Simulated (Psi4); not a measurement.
# SiCNF2 (SMILES N#C[Si](F)F) at UHSE06/aug-cc-pVDZ

Aim: the vertical ionisation energy of SiCNF2 at UHSE06/aug-cc-pVDZ, from 2 runs. 

The calculation is run with Psi4 1.11.

4 further runs of the same task are left out: 4 set aside as unsound or not needed.

**1. The system as given**

The species is SiCNF2 (5 atoms), meant as a doublet with charge 0. As SMILES, `N#C[Si](F)F`. The coordinates come from a PBE0-D4/def2-TZVP relaxation.

Bond lengths: N1–C2 1.152 Å, C2–Si3 1.842 Å, Si3–F4 1.580 Å, Si3–F5 1.580 Å. Angles: N1–C2–Si3 172.4°, C2–Si3–F4 107.6°, C2–Si3–F5 107.6°, F4–Si3–F5 108.8°.

**2. Energy and gradient at UHSE06/aug-cc-pVDZ**

The input, job.in:

```
memory 2200 MB

molecule {
  0 2
  N      1.426100    -1.103800     1.364300
  C      0.743000    -0.566400     0.607500
  Si    -0.192800     0.214100    -0.773500
  F     -1.655600    -0.382400    -0.757500
  F     -0.270900     1.764900    -0.482300
  units angstrom
  symmetry c1
}

set globals {
  basis                aug-cc-pVDZ
  reference            uks
  puream               true
  e_convergence        1e-09
  d_convergence        1e-08
  scf_type             pk
  dft_radial_points    99
  dft_spherical_points 590
  maxiter              100
}

e_tot, wfn = gradient("hse06", return_wfn=True)
oeprop(wfn, "DIPOLE", "WIBERG_LOWDIN_INDICES", "MAYER_INDICES")
```

Launch:

```bash
$ psi4 -i job.in -o job.out -n 1
```

job.out:

```text
[...]
  Running in c1 symmetry.
[...]
  Nuclear repulsion =  200.026103011271232
[...]
  Multiplicity = 2
[...]
  Nalpha       = 23
  Nbeta        = 22
[...]
    Number of basis functions: 119
[...]
   @UKS iter   1:  -581.45290245186993   -4.46979e-01   6.32282e-03 ADIIS/DIIS
[...]
   @UKS iter  16:  -581.73949032303733   -4.20641e-12   7.57808e-09 DIIS
[...]
   @S^2 Observed:                7.517054922E-01
[...]
    Orbital Energies [Eh]
    ---------------------
    Alpha Occupied:
       1A    -66.412998     2A    -24.825190     3A    -24.825188
       4A    -14.428776     5A    -10.278733     6A     -5.464141
       7A     -3.799439     8A     -3.798681     9A     -3.796865
      10A     -1.275510    11A     -1.256909    12A     -0.956057
      13A     -0.651627    14A     -0.561081    15A     -0.548745
      16A     -0.514895    17A     -0.484542    18A     -0.484443
      19A     -0.469360    20A     -0.402761    21A     -0.383910
      22A     -0.381632    23A     -0.283312
    Alpha Virtual:
      24A     -0.071455    25A     -0.067148    26A      0.001286
[...]
  @UKS Final Energy:  -581.73949032303733
   => Energetics <=
    Nuclear Repulsion Energy =            200.0261030112712319
    One-Electron Energy =               -1201.6524477970192493
    Two-Electron Energy =                 461.3150887017529840
    DFT Exchange-Correlation Energy =     -41.4282342390423963
    Empirical Dispersion Energy =           0.0000000000000000
    VV10 Nonlocal Energy =                  0.0000000000000000
    Total Energy =                       -581.7394903230373302
[...]
  -Total Gradient:
     Atom            X                  Y                   Z
    ------   -----------------  -----------------  -----------------
       1       -0.014322412591     0.011239090364    -0.015629710153
       2        0.011067897130    -0.008527203371     0.010821666375
       3       -0.029719479823     0.017728684627     0.011179701785
       4        0.030701867750     0.011858444339    -0.000346388758
       5        0.002234378999    -0.032277311864    -0.006004502474
[...]
 Multipole Moments:
 ------------------------------------------------------------------------------------
     Multipole            Electronic (a.u.)      Nuclear  (a.u.)        Total (a.u.)
 ------------------------------------------------------------------------------------
 L = 1.  Multiply by 2.5417464519 to convert [e a0] to [Debye]
 Dipole X            :         -1.7484022            1.5428249           -0.2055773
 Dipole Y            :          1.3360452           -1.0932037            0.2428415
 Dipole Z            :         -1.6276515            0.7669656           -0.8606859
 Magnitude           :                                                    0.9176134
[...]
```

It took 1.9 min on 1 thread of AMD EPYC 7B13 (Zen 3), shared host; peak memory 0.92 GiB.

**3. The singlet cation at the same level**

The input, input.inp:

```
memory 2200 MB

molecule {
  1 1
  N      2.69493843    -2.08587970     2.57815335
  C      1.40406651    -1.07034088     1.14800862
  Si    -0.36433920     0.40459036    -1.46170316
  F     -3.12863057    -0.72263127    -1.43146754
  F     -0.51192681     3.33517764    -0.91141491
  units au
  symmetry c1
  no_reorient
  no_com
}

set {
  reference rks
  puream true
  e_convergence 1e-09
  d_convergence 1e-08
  scf_type pk
  dft_radial_points 99
  dft_spherical_points 590
}

E, wfn = gradient("hse06/aug-cc-pVDZ", return_wfn=True)
oeprop(wfn, "MULLIKEN_CHARGES", "DIPOLE", "MAYER_INDICES", title="HSE06")
```

Launch:

```bash
$ psi4 -n 1 input.inp input.out
```

input.out:

```text
[...]
  Running in c1 symmetry.
[...]
  Nuclear repulsion =  200.026103029571516
[...]
  Multiplicity = 1
[...]
  Nalpha       = 22
  Nbeta        = 22
[...]
    Number of basis functions: 119
[...]
   @RKS iter   1:  -581.10602696867898   -1.00103e-01   5.85268e-03 ADIIS/DIIS
[...]
   @RKS iter  12:  -581.35027919562719   -2.46700e-11   7.67003e-09 DIIS
[...]
  @RKS Final Energy:  -581.35027919562719
   => Energetics <=
    Nuclear Repulsion Energy =            200.0261030295715159
    One-Electron Energy =               -1189.7765016468147223
    Two-Electron Energy =                 449.5187089063940675
    DFT Exchange-Correlation Energy =     -41.1185894847780631
    Empirical Dispersion Energy =           0.0000000000000000
    VV10 Nonlocal Energy =                  0.0000000000000000
    Total Energy =                       -581.3502791956273086
[...]
  -Total Gradient:
     Atom            X                  Y                   Z
    ------   -----------------  -----------------  -----------------
       1       -0.017992834760     0.014916367713    -0.025863385126
       2        0.010134509790    -0.013756397674     0.056324601255
       3        0.022581593216    -0.004410189325    -0.079230671999
       4       -0.004953901910     0.005391087704     0.024864916470
       5       -0.009803450855    -0.002118466322     0.023901336086
[...]
 Multipole Moments:
 ------------------------------------------------------------------------------------
     Multipole            Electronic (a.u.)      Nuclear  (a.u.)        Total (a.u.)
 ------------------------------------------------------------------------------------
 L = 1.  Multiply by 2.5417464519 to convert [e a0] to [Debye]
 Dipole X            :         10.7178468          -10.5767971            0.1410497
 Dipole Y            :         -8.0071923            8.1539792            0.1467869
 Dipole Z            :         14.6214948          -16.6146611           -1.9931663
 Magnitude           :                                                    2.0035352
[...]
  Mulliken Charges: (a.u.)
   Center  Symbol    Alpha    Beta     Spin     Total
       1     N     3.53720  3.53720  0.00000 -0.07440
       2     C     2.95358  2.95358  0.00000  0.09285
       3    SI     6.05940  6.05940  0.00000  1.88120
       4     F     4.72491  4.72491  0.00000 -0.44983
       5     F     4.72491  4.72491  0.00000 -0.44983
   Total alpha = 22.00000, Total beta = 22.00000, Total charge =  1.00000
  Mayer Bond Indices:
[...]
```

It took 87 s on 1 thread of AMD EPYC 7B13 (Zen 3), shared host; peak memory 0.92 GiB.

**4. Summary of results**

At UHSE06/aug-cc-pVDZ:

| quantity | value |
| --- | --- |
| doublet SiCNF2: total energy | -581.73949 Eh |
| doublet SiCNF2: dipole moment | 2.33 D |
| doublet SiCNF2: HOMO energy (highest over α and β) | -7.71 eV |
| doublet SiCNF2: LUMO energy (lowest over α and β) | -4.32 eV |
| doublet SiCNF2: ⟨S²⟩ | 0.752 |
| doublet SiCNF2: largest force on an atom | 1.870 eV/Å |
| singlet cation: total energy | -581.35028 Eh |
| singlet cation: HOMO energy | -16.49 eV |
| singlet cation: LUMO energy | -13.20 eV |
| singlet cation: HOMO–LUMO gap | 3.29 eV |
| singlet cation: largest force on an atom | 4.243 eV/Å |
| vertical ionisation energy (to the singlet cation) | 10.591 eV |

In words: Removing an electron at fixed nuclei costs 10.59 eV (244 kcal/mol). The largest force (doublet SiCNF2) is 1.87 eV/Å: the shape isn't a stationary point for this species at this level. Only the singlet of the ionised species was computed; a triplet could lie lower.
